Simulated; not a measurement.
# AgO: what a guessed cell relaxes into, part 2 of 3

The task: take a trial cell of AgO to zero force and stress.

DFT PBE, scalar-relativistic, plane waves, PAW.

## Step 4: A loose first relaxation

input.yaml

```yaml
crystal:
  lattice:
    - [2.87248409, -1.74714093, 0.0]
    - [2.87248409, 1.74714093, 0.0]
    - [-1.92639998, 0.0, 2.78027163]
  atoms:
    - { symbol: Ag, position: [0.04009907, 0.04009907, 0.06432428] }
    - { symbol: O, position: [0.20990093, 0.20990093, 0.68567572] }
basis:
  ecutwfc: 420
kpoints:
  mp_grid: { grid: [6, 6, 6] }
hamiltonian:
  xc: pbe
scf:
  occupations: { method: gaussian, width: 0.1 }
  lower_state_search: "off"
output:
  forces: true
  stress: true
  eigenvalues: true
relax:
  adjacent_minimum: "off"
  f_tol: 0.04
  max_steps: 70
  cell: { stress_tol: 0.4 }
```

On the command line:

```
$ dft run input.yaml --threads 1 --pin off --max-ram 2560MiB --backend cpu --events-out ev --progress --plain --runs-dir out
```

The program printed:

```text
Warning: RAYON_NUM_THREADS=1 ignored (pool sized by the plan → 1); use --threads N
Engine: dft, x86_64-unknown-linux-gnu
Pseudopotentials: kind: paw
Pseudopotential: Ag, paw, valence charge 19, recommended cutoff 420 eV (normal), Ag.paw
Pseudopotential: O, paw, valence charge 6, recommended cutoff 420 eV (normal), O.paw
Functional definition: PBE
  parameter kappa = 0.804
  parameter beta = 0.06672455060314922
  exchange = pbe_x(kappa = kappa, mu = beta*pi^2/3)
  correlation = pbe_c(beta = beta)
Crystal: 2 atoms, lattice volume = 27.906 Å³
Basis set: ecut = 420 eV, 539 PW (Γ), exchange–correlation on 48×48×48 points (8 copies of the dense FFT grid, shifted against one another)
Bands: 17, of which v1, the nominal top of the filled ones, is band 13 counted from 1 (12 counted from 0)
Symmetry: 2 space group operations
Space group: Cm (ITA 8), of the structure as read, at distance tolerance 3.0e-5 Å
k-points: 68 of 216 (time reversal used)
Non-local potential: Ag, projectors of the file, l = 0: 3, l = 1: 2, l = 2: 2, l = 3: 1
Non-local potential: O, projectors of the file, l = 0: 2, l = 1: 2, l = 2: 1
PAW form: soft (Blöchl's): semilocal exchange-correlation on the pseudo side does not see the compensation charge
PAW one-centre angular grid: Ag, 590 points (default); XC on 64 Gauss nodes
PAW one-centre angular grid: O, 110 points (default); XC on 64 Gauss nodes
Initial density: superposition of atomic densities (neutral atoms: chi_scale 0, normalization atom), corrected by the library's trained network
Initial wavefunctions: pseudopotential atomic-orbital guess
Functional: x = pbe(κ = 0.804, μ = 0.2195149727645171), c = pbe(β = 0.06672455060314922)
SCF iter   1: F=—  HF=-8154.009855 eV  |F-HF|=—  |Δ(HF+E_count)|=         —  Δρ=6.08e-3  dr2=4.04e-3  ethr=1.77e-3  ⟨swp⟩=5.0  Hψ=5176  notcnv=0
preconditioner: auto → LDOS  [metal: Δε(μ)=0.025 eV  Ē_g=14.450 eV  σ=0.100 eV  W_gap=0.14  n_scr=14 (ndim 8)  ℏωp=29.0 eV  f_vac=0.054  D(μ)=1.89/eV (n_scr^D=14)  β→1.0]
SCF iter   2: F=—  HF=-8154.011518 eV  |F-HF|=—  |Δ(HF+E_count)|=   1.66e-3  Δρ=1.94e-3  dr2=5.52e-4  ethr=1.62e-5  ⟨swp⟩=2.0  Hψ=2392  notcnv=0
SCF iter   3: F=—  HF=-8154.011391 eV  |F-HF|=—  |Δ(HF+E_count)|=   1.27e-4  Δρ=7.76e-4  dr2=1.41e-4  ethr=2.21e-6  ⟨swp⟩=2.0  Hψ=1930  notcnv=0
SCF iter   4: F=—  HF=-8154.011363 eV  |F-HF|=—  |Δ(HF+E_count)|=   2.79e-5  Δρ=4.44e-4  dr2=5.21e-5  ethr=5.65e-7  ⟨swp⟩=2.0  Hψ=1661  notcnv=0
SCF iter   5: F=—  HF=-8154.011379 eV  |F-HF|=—  |Δ(HF+E_count)|=   1.57e-5  Δρ=1.92e-4  dr2=9.96e-6  ethr=2.08e-7  ⟨swp⟩=2.0  Hψ=1618  notcnv=0
SCF iter   6: F=—  HF=-8154.011377 eV  |F-HF|=—  |Δ(HF+E_count)|=   2.11e-6  Δρ=3.69e-5  dr2=3.45e-7  ethr=3.99e-8  ⟨swp⟩=1.8  Hψ=1466  notcnv=0
SCF iter   7: F=-8154.011377 eV  HF=-8154.011377 eV  |F-HF|=7.02e-9  |Δ(HF+E_count)|=   2.57e-8  Δρ=5.81e-6  dr2=5.77e-9  ethr=4.00e-10  ⟨swp⟩=5.3  Hψ=4873  notcnv=0
SCF 1 converged in 7 iterations: F = -8154.011377 eV  dr2 = 5.77e-9
relax step   1: F+E_penalty+E_count = -8154.01137705 eV  Δ(F+E_penalty+E_count) = +0.000e0 eV  max|allowed force component| = 6.321e0 eV/Å  Δτ_max = 0.0000 Å  P = +35.097 GPa  Ω = 27.906 Å³  (7 SCF iters, dr2 threshold 1.00e-7 eV, accepted)
[... from here on, the SCF cycles and remarks between the steps are left out ...]
relax step   2: F+E_penalty+E_count = -8154.72943922 eV  Δ(F+E_penalty+E_count) = -7.181e-1 eV  max|allowed force component| = 2.554e0 eV/Å  Δτ_max = 0.0226 Å  P = +12.577 GPa  Ω = 30.175 Å³  energy of the carried Pulay correction = -6.442e-3 eV  (7 SCF iters, dr2 threshold 2.00e-7 eV, accepted)
relax step   3: F+E_penalty+E_count = -8154.94691495 eV  Δ(F+E_penalty+E_count) = -2.175e-1 eV  max|allowed force component| = 1.068e0 eV/Å  Δτ_max = 0.0193 Å  P = +4.519 GPa  Ω = 30.825 Å³  energy of the carried Pulay correction = -8.197e-3 eV  (7 SCF iters, dr2 threshold 2.00e-7 eV, accepted)
relax step   4: F+E_penalty+E_count = -8155.04788348 eV  Δ(F+E_penalty+E_count) = -1.010e-1 eV  max|allowed force component| = 7.570e-2 eV/Å  Δτ_max = 0.1311 Å  P = +1.912 GPa  Ω = 30.964 Å³  energy of the carried Pulay correction = -8.566e-3 eV  (7 SCF iters, dr2 threshold 2.00e-7 eV, accepted)
relax step   5: F+E_penalty+E_count = -8155.05384430 eV  Δ(F+E_penalty+E_count) = -5.961e-3 eV  max|allowed force component| = 6.758e-3 eV/Å  Δτ_max = 0.0198 Å  P = +0.158 GPa  Ω = 31.477 Å³  energy of the carried Pulay correction = -9.917e-3 eV  (6 SCF iters, dr2 threshold 2.00e-7 eV, accepted)
relax step   6: F+E_penalty+E_count = -8155.05518387 eV  Δ(F+E_penalty+E_count) = -1.340e-3 eV  max|allowed force component| = 4.261e-2 eV/Å  Δτ_max = 0.0181 Å  P = -0.510 GPa  Ω = 31.673 Å³  energy of the carried Pulay correction = -1.043e-2 eV  (6 SCF iters, dr2 threshold 2.00e-7 eV, accepted)
relax step   7: F+E_penalty+E_count = -8155.05814521 eV  Δ(F+E_penalty+E_count) = -2.961e-3 eV  max|allowed force component| = 1.976e-2 eV/Å  Δτ_max = 0.0332 Å  P = -0.116 GPa  Ω = 31.563 Å³  energy of the carried Pulay correction = -1.014e-2 eV  (6 SCF iters, dr2 threshold 2.00e-7 eV, accepted)
relax step   8: F+E_penalty+E_count = -8155.05919670 eV  Δ(F+E_penalty+E_count) = -1.051e-3 eV  max|allowed force component| = 1.280e-2 eV/Å  Δτ_max = 0.0049 Å  P = -0.164 GPa  Ω = 31.470 Å³  energy of the carried Pulay correction = -9.901e-3 eV  (5 SCF iters, dr2 threshold 2.00e-7 eV, accepted)
relax step   9: F+E_penalty+E_count = -8155.06014884 eV  Δ(F+E_penalty+E_count) = -9.521e-4 eV  max|allowed force component| = 5.564e-3 eV/Å  Δτ_max = 0.0039 Å  P = -0.003 GPa  Ω = 31.273 Å³  energy of the carried Pulay correction = -9.383e-3 eV  (7 SCF iters, accepted)
relax step  10: F+E_penalty+E_count = -8155.08942892 eV  Δ(F+E_penalty+E_count) = -2.928e-2 eV  max|allowed force component| = 5.596e-3 eV/Å  Δτ_max = 0.0000 Å  P = +1.228 GPa  Ω = 31.273 Å³  stress off target by 1.96e0 GPa  SCF on the basis re-selected at this cell (its energy is not comparable with the rows above)  (7 SCF iters)
relax step  11: F+E_penalty+E_count = -8155.10391726 eV  Δ(F+E_penalty+E_count) = -1.449e-2 eV  max|allowed force component| = 1.777e-2 eV/Å  Δτ_max = 0.0047 Å  P = -0.066 GPa  Ω = 31.169 Å³  energy of the carried Pulay correction = +2.719e-4 eV  (6 SCF iters, dr2 threshold 2.00e-7 eV, accepted)
relax step  12: F+E_penalty+E_count = -8155.11600193 eV  Δ(F+E_penalty+E_count) = -1.208e-2 eV  max|allowed force component| = 1.098e-2 eV/Å  Δτ_max = 0.0100 Å  P = +0.688 GPa  Ω = 30.296 Å³  energy of the carried Pulay correction = +2.321e-3 eV  (7 SCF iters, dr2 threshold 2.00e-7 eV, accepted)
relax step  13: F+E_penalty+E_count = -8155.12418881 eV  Δ(F+E_penalty+E_count) = -8.187e-3 eV  max|allowed force component| = 1.402e-2 eV/Å  Δτ_max = 0.0102 Å  P = -0.662 GPa  Ω = 29.854 Å³  energy of the carried Pulay correction = +3.191e-3 eV  (7 SCF iters, dr2 threshold 2.00e-7 eV, accepted)
relax step  14: F+E_penalty+E_count = -8155.13940023 eV  Δ(F+E_penalty+E_count) = -1.521e-2 eV  max|allowed force component| = 6.191e-3 eV/Å  Δτ_max = 0.0044 Å  P = -0.173 GPa  Ω = 28.795 Å³  energy of the carried Pulay correction = +4.909e-3 eV  (6 SCF iters, dr2 threshold 2.00e-7 eV, accepted)
relax step  15: F+E_penalty+E_count = -8155.15426008 eV  Δ(F+E_penalty+E_count) = -1.486e-2 eV  max|allowed force component| = 5.407e-3 eV/Å  Δτ_max = 0.0039 Å  P = +0.246 GPa  Ω = 27.683 Å³  energy of the carried Pulay correction = +6.235e-3 eV  (6 SCF iters, dr2 threshold 2.00e-7 eV, accepted)
relax step  16: F+E_penalty+E_count = -8155.15445094 eV  Δ(F+E_penalty+E_count) = -1.909e-4 eV  max|allowed force component| = 7.168e-3 eV/Å  Δτ_max = 0.0044 Å  P = +0.201 GPa  Ω = 27.674 Å³  energy of the carried Pulay correction = +6.246e-3 eV  (6 SCF iters, dr2 threshold 2.00e-7 eV, accepted)
relax step  17: F+E_penalty+E_count = -8155.15614967 eV  Δ(F+E_penalty+E_count) = -1.699e-3 eV  max|allowed force component| = 3.588e-2 eV/Å  Δτ_max = 0.0284 Å  P = +0.165 GPa  Ω = 27.187 Å³  energy of the carried Pulay correction = +6.704e-3 eV  (6 SCF iters, dr2 threshold 2.00e-7 eV, accepted)
relax step  18: F+E_penalty+E_count = -8155.16252600 eV  Δ(F+E_penalty+E_count) = -6.376e-3 eV  max|allowed force component| = 8.903e-2 eV/Å  Δτ_max = 0.0893 Å  P = -0.658 GPa  Ω = 27.044 Å³  energy of the carried Pulay correction = +6.844e-3 eV  (6 SCF iters, dr2 threshold 2.00e-7 eV, accepted)
relax step  19: F+E_penalty+E_count = -8155.20768283 eV  Δ(F+E_penalty+E_count) = -4.516e-2 eV  max|allowed force component| = 3.728e-1 eV/Å  Δτ_max = 0.1710 Å  P = -0.458 GPa  Ω = 26.544 Å³  energy of the carried Pulay correction = +7.259e-3 eV  (6 SCF iters, dr2 threshold 2.00e-7 eV, accepted)
relax step  20: F+E_penalty+E_count = -8155.32571885 eV  Δ(F+E_penalty+E_count) = -1.180e-1 eV  max|allowed force component| = 2.077e-1 eV/Å  Δτ_max = 0.1907 Å  P = +1.763 GPa  Ω = 26.422 Å³  energy of the carried Pulay correction = +7.380e-3 eV  (7 SCF iters, dr2 threshold 2.00e-7 eV, accepted)
relax step  21: F+E_penalty+E_count = -8155.35250196 eV  Δ(F+E_penalty+E_count) = -2.678e-2 eV  max|allowed force component| = 4.222e-1 eV/Å  Δτ_max = 0.0831 Å  P = -2.102 GPa  Ω = 27.862 Å³  energy of the carried Pulay correction = +6.164e-3 eV  (7 SCF iters, dr2 threshold 2.00e-7 eV, accepted)
relax step  22: F+E_penalty+E_count = -8155.35844287 eV  Δ(F+E_penalty+E_count) = -5.941e-3 eV  max|allowed force component| = 5.825e-1 eV/Å  Δτ_max = 0.0976 Å  P = +0.945 GPa  Ω = 27.576 Å³  energy of the carried Pulay correction = +6.482e-3 eV  (7 SCF iters, dr2 threshold 2.00e-7 eV, accepted)
relax step  23: F+E_penalty+E_count = -8155.38589271 eV  Δ(F+E_penalty+E_count) = -2.745e-2 eV  max|allowed force component| = 7.369e-2 eV/Å  Δτ_max = 0.0288 Å  P = +0.752 GPa  Ω = 26.832 Å³  energy of the carried Pulay correction = +7.108e-3 eV  (6 SCF iters, dr2 threshold 2.00e-7 eV, accepted)
relax step  24: F+E_penalty+E_count = -8155.38872134 eV  Δ(F+E_penalty+E_count) = -2.829e-3 eV  max|allowed force component| = 9.762e-4 eV/Å  Δτ_max = 0.0052 Å  P = +0.265 GPa  Ω = 27.160 Å³  energy of the carried Pulay correction = +6.847e-3 eV  (6 SCF iters, dr2 threshold 2.00e-7 eV, accepted)
relax step  25: F+E_penalty+E_count = -8155.38908926 eV  Δ(F+E_penalty+E_count) = -3.679e-4 eV  max|allowed force component| = 9.798e-5 eV/Å  Δτ_max = 0.0003 Å  P = +0.009 GPa  Ω = 27.253 Å³  energy of the carried Pulay correction = +6.769e-3 eV  (5 SCF iters, dr2 threshold 2.00e-7 eV, accepted)
relax step  26: F+E_penalty+E_count = -8155.41760677 eV  Δ(F+E_penalty+E_count) = -2.852e-2 eV  max|allowed force component| = 9.904e-5 eV/Å  Δτ_max = 0.0000 Å  P = +1.583 GPa  Ω = 27.253 Å³  stress off target by 3.61e0 GPa  SCF on the basis re-selected at this cell (its energy is not comparable with the rows above)  (7 SCF iters)
relax step  27: F+E_penalty+E_count = -8155.42125962 eV  Δ(F+E_penalty+E_count) = -3.653e-3 eV  max|allowed force component| = 1.070e-3 eV/Å  Δτ_max = 0.0001 Å  P = -0.223 GPa  Ω = 27.794 Å³  energy of the carried Pulay correction = -1.806e-3 eV  (6 SCF iters, dr2 threshold 2.00e-7 eV, accepted)
relax step  28: F+E_penalty+E_count = -8155.42140366 eV  Δ(F+E_penalty+E_count) = -1.440e-4 eV  max|allowed force component| = 8.838e-4 eV/Å  Δτ_max = 0.0005 Å  P = +0.016 GPa  Ω = 27.782 Å³  energy of the carried Pulay correction = -1.799e-3 eV  (5 SCF iters, dr2 threshold 2.00e-7 eV, accepted)
relax step  29: F+E_penalty+E_count = -8155.42376606 eV  Δ(F+E_penalty+E_count) = -2.362e-3 eV  max|allowed force component| = 8.865e-4 eV/Å  Δτ_max = 0.0000 Å  P = +0.142 GPa  Ω = 27.782 Å³  stress off target by 2.80e-1 GPa  SCF on the basis re-selected at this cell (its energy is not comparable with the rows above)  (4 SCF iters)
basis re-selected at this cell: Δ(F+E_penalty+E_count) = -2.362e-3 eV, ΔP = +0.126 GPa vs the last step (what re-selecting the basis moved, of the pressure what is left beyond the Pulay correction that the steps carried, after the strain that the cell walked since its last selection, with what the two solves' SCF thresholds leave and, on support functions, any second-order correction that the steps lacked; it is no measure of the basis error at this ecutwfc). The dense FFT grid was sized anew with the basis: this SCF ran on 25×25×25 points, the steps before it on 24×24×24, so part of this shift can come from that change (see relax.cell in the input reference). This SCF's stress stands 2.80e-1 GPa from its target on what of the cell is left free (relax.cell.stress_tol is 4.00e-1 GPa) and its largest allowed force component is 8.87e-4 eV/Å (relax.f_tol is 4.00e-2 eV/Å): within both
SCF converged after 4 iterations
Free energy (F): -8155.423766 eV
Harris-Foulkes:  -8155.423766 eV  (|F-HF|=1.09e-9)
Internal energy: -8155.420632 eV  (E = F + TS)
E sigma→0 (E₀):  -8155.422199 eV
Entropy (-TS):   -0.003134 eV (-1.567 meV/atom)
Fermi energy:    10.942374 eV
--- Per-component energies (eV) ---
  E_band       = -315.540171
  E_kinetic    = 697.379211
  E_local      = -2888.557999  (includes V_loc(G=0)·N_el)
  E_nonlocal   = 130.120265
  E_hartree    = 1258.760803
  E_xc         = -256.434214
  E_vxc        = -326.069439  (∫ρ·V_xc dr)
  E_paw        = -4059.392643  (= ΣΔE_a)
  E_vpaw       = -445.935747  (= ΣTr[D̂ρ^β])
  E_aug_tail   = 0.002585  (compensation charges beyond the density's cutoff)
  E_ewald      = -3037.298641
  E_smearing   = -0.003134  (= −TS)
  E_closure    = -0.000000  (closes the sum)
  Σ components = -8155.423766   (vs F -8155.423766, Δ=0.00e0)
--- Forces (eV/Å), atoms counted from 1 ---
  atom   1  Ag     0.00002430     0.00000000    -0.00088618
  atom   2  O     -0.00002746    -0.00000000     0.00088690
  max |Σ_I F_I| component: 3.16e-6 eV/Å
--- Stress (GPa, compression-positive) ---
        0.223265       0.000000      -0.111533
        0.000000       0.141903       0.000000
       -0.111529       0.000000       0.060603
  P = ⅓ Tr σ = 0.1419 GPa (1.419 kbar)
--- Band table (eV; the first three rows and the last of 68) ---
  k-point 0: bands = ["-79.9630", "-43.5507", "-43.5497", "-43.1962", "-6.8883", "6.7588", "7.6504", "7.9134", "7.9933", "7.9956", "8.7545", "8.7580", "9.3920", "12.0207", "25.9854", "26.7653", "28.9637"]
  k-point 1: bands = ["-79.9619", "-43.5597", "-43.5595", "-43.1959", "-6.6246", "5.7164", "6.5999", "7.5097", "7.7817", "7.8518", "9.1821", "9.7271", "10.0447", "14.4173", "23.8219", "24.8556", "27.1262"]
  k-point 2: bands = ["-79.9596", "-43.5787", "-43.5770", "-43.1953", "-6.3373", "5.3275", "6.8466", "7.3722", "7.5120", "8.1987", "9.2232", "9.8716", "9.9513", "16.8186", "22.3718", "22.6648", "23.4281"]
  k-point 67: bands = ["-79.9625", "-43.5527", "-43.5517", "-43.2060", "-6.6368", "6.5466", "7.0789", "7.9831", "8.4194", "8.4199", "8.5209", "8.5250", "8.5309", "16.1213", "17.7054", "25.9484", "26.8666"]
--- Relaxed structure (26 steps of the walk, 26 accepted, 3 SCFs on fresh bases) ---
  F+E_penalty+E_count = -8155.42376606 eV   max|allowed force component| = 8.865e-4 eV/Å   (the final SCF, on the basis selected at the relaxed cell)
  cell:  # Å, volume = 27.7823 Å³
    - [2.8575532065996003, -2.1852213769789244, -0.5329335231817365]
    - [2.8575532065996003, 2.1852213769789244, -0.5329335231817363]
    - [-2.432212042372195, 2.2666162614084948e-17, 2.6781923084972874]
  atoms:
    - { symbol: Ag, position: [-0.12504910852517215, -0.1250491085251721, -0.12497711187660533] }
    - { symbol: O, position: [0.37504910852517226, 0.37504910852517226, 0.8749771118766057] }
```

Run time: 3.3 min. Hardware: 1 thread of Intel Xeon at 2.50GHz (Skylake/Cascade Lake), shared host; peak memory 0.36 GiB.

Relaxation path:

```
step  E - E(step 1) (eV/cell)  largest force component (eV/Å)  pressure (GPa)  volume (Å³)
   1                   0.0000                          6.3209           35.10        27.91
   2                  -0.7181                          2.5544           12.58        30.17
   3                  -0.9355                          1.0682            4.52        30.83
   4                  -1.0365                          0.0757            1.91        30.96
   5                  -1.0425                          0.0068            0.16        31.48
   6                  -1.0438                          0.0426           -0.51        31.67
   7                  -1.0468                          0.0198           -0.12        31.56
   8                  -1.0478                          0.0128           -0.16        31.47
   9                  -1.0488                          0.0056            0.00        31.27
  10                  -1.0781                          0.0056            1.23        31.27
  11                  -1.0925                          0.0178           -0.07        31.17
  12                  -1.1046                          0.0110            0.69        30.30
  13                  -1.1128                          0.0140           -0.66        29.85
  14                  -1.1280                          0.0062           -0.17        28.80
  15                  -1.1429                          0.0054            0.25        27.68
  16                  -1.1431                          0.0072            0.20        27.67
  17                  -1.1448                          0.0359            0.17        27.19
  18                  -1.1511                          0.0890           -0.66        27.04
  19                  -1.1963                          0.3728           -0.46        26.54
  20                  -1.3143                          0.2077            1.76        26.42
  21                  -1.3411                          0.4222           -2.10        27.86
  22                  -1.3471                          0.5825            0.94        27.58
  23                  -1.3745                          0.0737            0.75        26.83
  24                  -1.3773                          0.0010            0.26        27.16
  25                  -1.3777                          0.0001            0.01        27.25
  26                  -1.4062                          0.0001            1.58        27.25
  27                  -1.4099                          0.0011           -0.22        27.79
  28                  -1.4100                          0.0009            0.02        27.78
  29                  -1.4124                          0.0009            0.14        27.78
```

Step 1 is the start. Steps 10, 26, 29 each repeat the geometry before them on a plane-wave basis chosen anew, so the energy can jump there without any move.

Lengths and angles in the start's conventional setting:

|  | before | after | change |
| --- | --- | --- | --- |
| a (Å) | 5.745 | 5.814 | +1.2 % |
| b (Å) | 3.494 | 4.370 | +25.1 % |
| c (Å) | 3.382 | 3.618 | +7.0 % |
| β (°) | 124.72 | 142.81 | +14.5 % |
| volume (Å³/atom) | 13.95 | 13.89 | -0.4 % |
| shortest distance (Å) | 1.742 | 2.185 | +25.5 % |
| space group (0.01 Å) | Cm | C2/m | changed |

Forces and stress were held to the start's 2 operations: a distortion of lower symmetry was not tested.

## Step 5: Spin check on a coarse mesh

input.yaml

```yaml
crystal:
  lattice:
    - [-1.5458203994, 1.5458203994, 2.9068244647]
    - [1.5458203994, -1.5458203994, 2.9068244647]
    - [1.5458203994, 1.5458203994, -2.9068244647]
  atoms:
    - { symbol: Ag, position: [0.0, 0.0, 0.0], spin: 1.0 }
    - { symbol: O, position: [0.5, 0.5, 0.0] }
basis:
  ecutwfc: 420
kpoints:
  mp_grid: { grid: [8, 8, 8] }
hamiltonian:
  xc: pbe
scf:
  occupations: { method: gaussian, width: 0.1 }
  lower_state_search: "off"
output:
  forces: true
  stress: true
  eigenvalues: true
  populations: true
magnetization:
  spin_polarized: true
```

On the command line:

```
$ dft run input.yaml --threads 1 --pin off --max-ram 2560MiB --backend cpu --events-out ev --progress --plain --runs-dir out
```

The program printed (excerpt; [...] marks lines left out):

```text
[...]
SCF converged after 17 iterations
Magnetization: 0.0002 μB (12.5001 up, 12.4999 down)
Absolute magnetization: 0.0002 μB (∫|ρ↑−ρ↓|, with the PAW one-centre terms)
Spin contamination: 0.0000 ħ² per cell (⟨S²⟩ above its minimum at these occupations)
Per-site moments (μB) at R_I (Å): [(7.763053582869875e-5, 0.9017745717025959), (8.017599833637808e-5, 0.9017745717025959)]
Free energy (F): -8155.370978 eV
[...]
  P = ⅓ Tr σ = 1.0043 GPa (10.043 kbar)
--- Band table (eV; the first three rows and the last of 118) ---
  k-point 0 ↑: bands = ["-79.9532", "-43.5337", "-43.5337", "-43.2017", "-6.9058", "6.7726", "7.6468", "7.9297", "7.9971", "7.9971", "8.7413", "8.7413", "9.3684", "12.0138", "25.9783", "26.7572", "28.9654"]
[...]
--- Löwdin populations: 2 sites ---
  site symbol       q [e]    m [muB]
     0     Ag     18.0506     0.0001
     1      O      6.8501     0.0001
  spilling = 0.003971 (of n_electrons = 25.000000)
```

It took 16 s on 1 thread of Intel Xeon at 2.50GHz (Skylake/Cascade Lake), shared host; peak memory 0.34 GiB.

By site:

| atom | Löwdin electrons |
| --- | --- |
| Ag1 | 18.05 |
| O2 | 6.85 |

The largest site moment that stays is 0.00 μB and the cell's total 0.00 μB. The workflow keeps spin only above 0.25 μB on a site, so the next run goes without spin.

(Part 2 of 3 ends here.)
